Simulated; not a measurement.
# [GeH5]− (SMILES [H][Ge-]([H])([H])([H])[H]): levels of theory compared

Wanted: a comparison of 6 runs (B2PLYP/STO-3G, HSE06/STO-3G, UB3LYP/STO-3G, UPBE/STO-3G, UPBE0/STO-3G, CCSDT/STO-3G) of [GeH5]−. 

The results are computed with an electronic-structure code.

## 1. The system as given

[GeH5]−: 6 atoms, total charge -1, spin state singlet. SMILES: `[H][Ge-]([H])([H])([H])[H]`. The H6–Ge1 distance was set to 2.271 Å, away from the relaxed value. At this shape a bond of the SMILES string is far longer than usual.

Bond lengths: Ge1–H2 1.762 Å, Ge1–H3 1.782 Å, Ge1–H4 1.515 Å, Ge1–H5 1.514 Å. Angles: H2–Ge1–H3 179.8°, H2–Ge1–H4 90.4°, H2–Ge1–H5 90.0°, H3–Ge1–H4 89.6°, H3–Ge1–H5 89.8°, H4–Ge1–H5 120.0°.

## 2. The energy at B2PLYP/STO-3G (run 1)

Input file input.yaml:

```yaml
basis:
  gaussian:
    orbitals: STO-3G
crystal:
  periodic: [false, false, false]
  atoms:
    - symbol: Ge
      position_ang: [0.373506, 0.657282, 0.017949]
    - symbol: H
      position_ang: [0.349856, 0.652592, 1.780049]
    - symbol: H
      position_ang: [0.395336, 0.667782, -1.763511]
    - symbol: H
      position_ang: [1.888236, 0.669322, 0.027029]
    - symbol: H
      position_ang: [-0.393704, 1.962452, 0.011409]
    - symbol: H
      position_ang: [-0.746540, -1.317780, -0.016130]
total_charge: -1
hamiltonian:
  xc: {name: B2PLYP}
correlation:
  frozen_orbitals: {Ge: 9, H: 0}
accuracy: high
```

Command:

```
$ dft run input.yaml --threads 1 --pin off --max-ram 2610MiB --events-out events.jsonl --progress --plain --runs-dir runs
```

Output:

```text
Warning: RAYON_NUM_THREADS=1 ignored (pool sized by the plan → 1); use --threads N
Functional definition: B2PLYP
  name "B2PLYP"
  parameter a = 0.53
  parameter c = 0.27
  exchange = (1 - a)*b88_x + a*exact_x
  correlation = (1 - c)*lyp_c + c*(mp2_os + mp2_ss)
309 factors; integrals over basis functions are off by at most 5.9e-9 eV
mean field evaluation 1: about -55926.7490 eV, gradient 1.6e1 eV
mean field evaluation 2: about -55926.7367 eV, gradient 1.6e1 eV
mean field evaluation 4: about -55928.2428 eV, gradient 1.2e0 eV
mean field evaluation 8: about -55928.2516 eV, gradient 7.3e-3 eV
mean field evaluation 16: about -55928.2516 eV, gradient 8.6e-8 eV
mean field -55928.25161993 eV, -2055.3253375018 hartree, gradient 1.7e-8 eV, S^2 0.000000; 0 other end points of the search recorded, 0 dependent functions left out; unrestricted orbitals would lower it
9 core orbitals not correlated: weight in the atoms' cores, before any rotation towards them, 1.000 or more for the frozen orbitals, at most 0.000 for the correlated occupied ones
reference -55928.25163730 eV, -2055.3253381403 hartree; 10, 10 occupied and 4, 4 virtual orbitals, 309 factors
second order -2.57439703 eV of doubles, -0.00000000 eV of singles
Total energy: -55928.94672450 eV, -2055.3508821237 hartree
```

Wall time 1.4 s (1 thread of Arm Neoverse V2, shared host); peak memory 0.094 GiB.

## 3. A single-point energy at HSE06/STO-3G (run 2)

Input file input.yaml:

```yaml
crystal:
  periodic: [false, false, false]
  atoms:
    - {symbol: Ge, position_ang: [0.373506, 0.657282, 0.017949]}
    - {symbol: H, position_ang: [0.349856, 0.652592, 1.780049]}
    - {symbol: H, position_ang: [0.395336, 0.667782, -1.763511]}
    - {symbol: H, position_ang: [1.888236, 0.669322, 0.027029]}
    - {symbol: H, position_ang: [-0.393704, 1.962452, 0.011409]}
    - {symbol: H, position_ang: [-0.746540, -1.317780, -0.016130]}
basis:
  gaussian:
    orbitals: STO-3G
accuracy: high
total_charge: -1
hamiltonian:
  xc: {name: HSE06}
```

Command:

```
$ dft run input.yaml --threads 1 --pin off --max-ram 2610MiB --events-out events.jsonl --progress --plain --runs-dir runs
```

Output:

```text
Warning: RAYON_NUM_THREADS=1 ignored (pool sized by the plan → 1); use --threads N
Functional definition: HSE06
  name "HSE06"
  parameter a = 0.25
  parameter omega = 0.11/bohr
  exchange = pbe_x - a*pbe_x_sr(omega) + a*exact_x_sr(omega)
  correlation = pbe_c
309 factors; integrals over basis functions are off by at most 5.9e-9 eV
58 factors; integrals over basis functions are off by at most 8.7e-10 eV
mean field evaluation 1: about -55878.9402 eV, gradient 1.1e2 eV
mean field evaluation 2: about -55903.2674 eV, gradient 5.8e1 eV
mean field evaluation 4: about -55931.3785 eV, gradient 1.4e1 eV
mean field evaluation 8: about -55932.7956 eV, gradient 3.2e-1 eV
mean field evaluation 16: about -55932.7525 eV, gradient 2.9e-6 eV
mean field -55932.75249847 eV, -2055.4907417375 hartree, gradient 1.4e-8 eV, S^2 0.000000; 0 other end points of the search recorded, 0 dependent functions left out
reference -55932.75250027 eV, -2055.4907418035 hartree; 19, 19 occupied and 4, 4 virtual orbitals, 309 factors
Total energy: -55932.75250027 eV, -2055.4907418035 hartree
```

Wall time 1.2 s (1 thread of Arm Neoverse V2, shared host); peak memory 0.092 GiB.

Runs 3 to 5 aren't shown in full; the table further down has their settings and results.

## 4. The energy at CCSDT/STO-3G (run 6)

Input file molecule.yaml:

```yaml
crystal:
  periodic: [false, false, false]
  atoms:
    - {symbol: Ge, position_ang: [0.373506, 0.657282, 0.017949]}
    - {symbol: H, position_ang: [0.349856, 0.652592, 1.780049]}
    - {symbol: H, position_ang: [0.395336, 0.667782, -1.763511]}
    - {symbol: H, position_ang: [1.888236, 0.669322, 0.027029]}
    - {symbol: H, position_ang: [-0.393704, 1.962452, 0.011409]}
    - {symbol: H, position_ang: [-0.746540, -1.317780, -0.016130]}
basis:
  gaussian:
    orbitals: STO-3G
total_charge: -1
correlation:
  method: ccsdt
  frozen_orbitals: {Ge: 9, H: 0}
accuracy: high
scf:
  omitted_lower_state_checks: [cluster_reference, increment]
```

Command:

```
$ dft run molecule.yaml --threads 1 --pin off --max-ram 2610MiB --events-out events.jsonl --progress --plain --runs-dir runs
```

Output, cut to the lines that bear on the results:

```text
Warning: RAYON_NUM_THREADS=1 ignored (pool sized by the plan → 1); use --threads N
Functional definition: HF
  name "HF"
[...]
309 factors; integrals over basis functions are off by at most 5.9e-9 eV
[...]
mean field -55899.28575128 eV, -2054.2608614627 hartree, gradient 8.8e-8 eV, S^2 0.000000; 0 other end points of the search recorded, 0 dependent functions left out; unrestricted orbitals would lower it
9 core orbitals not correlated: weight in the atoms' cores, before any rotation towards them, 1.000 or more for the frozen orbitals, at most 0.000 for the correlated occupied ones
reference -55899.28575128 eV, -2054.2608614627 hartree; 10, 10 occupied and 4, 4 virtual orbitals, 309 factors
second order -1.82101559 eV of doubles, -0.00000000 eV of singles
cycle   1  -2.41147085 eV  change   -5.9e-1 eV  update   9.0e-2
[...]
cycle  24  -2.89678506 eV  change  -2.3e-10 eV  update   1.1e-9
Total energy: -55902.18253633 eV, -2054.3673163500 hartree
Checks for a lower state left out: cluster_reference, increment
```

Wall time 0.28 s (1 thread of Arm Neoverse V2, shared host).

## 5. All runs side by side

```csv
run,level,frozen core orbitals,energy (Eh),wall time
1,B2PLYP/STO-3G,9,-2055.350882,1.4 s
2,HSE06/STO-3G,–,-2055.490742,1.2 s
3,UB3LYP/STO-3G,–,-2055.725610,2.1 s
4,UPBE/STO-3G,–,-2055.332575,1.7 s
5,UPBE0/STO-3G,–,-2055.494826,1.7 s
6,CCSDT/STO-3G,9,-2054.367316,0.28 s
```

## 6. What came out

| quantity | value |
| --- | --- |
| run 6: total energy | -2054.36732 Eh |
| run 6: correlation energy (9 core orbitals frozen) | -106.5 mEh |
| run 6: T1 diagnostic | 0.015 |

Totals of different functionals can't be ranked against each other. In runs 1, 6 the log says that unrestricted orbitals would lower the reference, so the values rest on an unstable closed-shell determinant (other closed-shell runs at this shape may share the fault). In runs 1, 2, 3, 4, 5, 6 the basis is minimal, so the values are rough. All runs together took 8.4 s, the longest 2.1 s.
